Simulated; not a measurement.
# EuMg2Bi2: the cost of one run

Method: DFT PBE, scalar-relativistic, plane waves, PAW.

## Step 1: The system as given

Symmetry: P-3m1, No. 164, trigonal system. The conventional cell has a = 4.834 Å, b = 4.834 Å, c = 7.847 Å, α = 90.00°, β = 90.00°, γ = 120.00°. Eu (site symmetry -3m) is surrounded by 6 Bi at 3.40 Å. Mg (site symmetry 3m) is surrounded by 4 Bi at 2.96 to 3.00 Å. Around Bi (site symmetry 3m) lie 4 Mg at 2.96 to 3.00 Å and 3 Eu at 3.40 Å.

Coordinates:

```cif
data_structure
_symmetry_space_group_name_H-M 'P 1'
_symmetry_Int_Tables_number 1
_cell_length_a 4.8344
_cell_length_b 4.8344
_cell_length_c 15.6945
_cell_angle_alpha 90.000
_cell_angle_beta 90.000
_cell_angle_gamma 120.000
_cell_volume 317.66
loop_
_atom_site_label
_atom_site_type_symbol
_atom_site_fract_x
_atom_site_fract_y
_atom_site_fract_z
_atom_site_occupancy
Eu1 Eu 0.00000 0.00000 0.00000 1
Mg1 Mg 0.66667 0.33333 0.31433 1
Mg2 Mg 0.33333 0.66667 0.18567 1
Bi1 Bi 0.66667 0.33333 0.12320 1
Bi2 Bi 0.33333 0.66667 0.37680 1
Eu2 Eu 0.00000 0.00000 0.50000 1
Mg3 Mg 0.66667 0.33333 0.81433 1
Mg4 Mg 0.33333 0.66667 0.68567 1
Bi3 Bi 0.66667 0.33333 0.62320 1
Bi4 Bi 0.33333 0.66667 0.87680 1
```

The moments start at Eu 7.60, -7.60 μB.

## Step 2: Bands and density of states at the final cell

Input file input.yaml:

```yaml
crystal:
  lattice:
    - [4.8343860971, 0.0, 0.0]
    - [-2.4171930485, 4.1867011718, 0.0]
    - [0.0, 0.0, 15.69445979]
  atoms:
    - { symbol: Eu, position: [0.0, 0.0, 0.0], spin: 7.6 }
    - { symbol: Mg, position: [0.6666666667, 0.3333333333, 0.3143284332] }
    - { symbol: Mg, position: [0.3333333333, 0.6666666667, 0.1856715668] }
    - { symbol: Bi, position: [0.6666666667, 0.3333333333, 0.1231987615] }
    - { symbol: Bi, position: [0.3333333333, 0.6666666667, 0.3768012385] }
    - { symbol: Eu, position: [0.0, 0.0, 0.5], spin: -7.6 }
    - { symbol: Mg, position: [0.6666666667, 0.3333333333, 0.8143284332] }
    - { symbol: Mg, position: [0.3333333333, 0.6666666667, 0.6856715668] }
    - { symbol: Bi, position: [0.6666666667, 0.3333333333, 0.6231987615] }
    - { symbol: Bi, position: [0.3333333333, 0.6666666667, 0.8768012385] }
basis:
  ecutwfc: 420
  ecutrho_ratio: 4
kpoints:
  mp_grid: { grid: [10, 10, 4] }
  band_path:
    path:
      - [[0.0, 0.0, 0.0], [0.5, 0.0, 0.0], [0.33333333, 0.33333333, 0.0], [0.0, 0.0, 0.0], [0.0, 0.0, 1.0], [0.5, 0.0, 1.0], [0.33333333, 0.33333333, 1.0], [0.0, 0.0, 1.0]]
      - [[0.5, 0.0, 1.0], [0.5, 0.0, 0.0]]
      - [[0.33333333, 0.33333333, 1.0], [0.33333333, 0.33333333, 0.0]]
    npoints: 10
hamiltonian:
  xc: pbe
scf:
  occupations: { method: gaussian, width: 0.05 }
  lower_state_search: "off"
  n_extra_bands: 58
output:
  forces: true
  stress: true
  eigenvalues: true
  populations: true
  hubbard: { sites: [{ species: Eu, l: f }] }
  dos: { projected: true, de: 0.02, nscf_kmesh: { grid: [15, 15, 6] } }
  bader: false
magnetization:
  spin_polarized: true
checkpoint:
  read: start.run
  write: ck
  compress: false
  write_wavefunctions: false
  write_every: 100000
```

start.run is the folder with the converged state of an earlier run on this cell.

Command:

```console
$ dft run input.yaml --threads 4 --pin off --max-ram 10240MiB --backend cpu --events-out ev --progress --plain --runs-dir out
```

Q: Estimate wall time and peak memory on 4 threads of Intel Xeon Platinum 8375C at 2.90GHz (Ice Lake), shared host.

About 3.3 min, with a peak of 5.9 GiB.
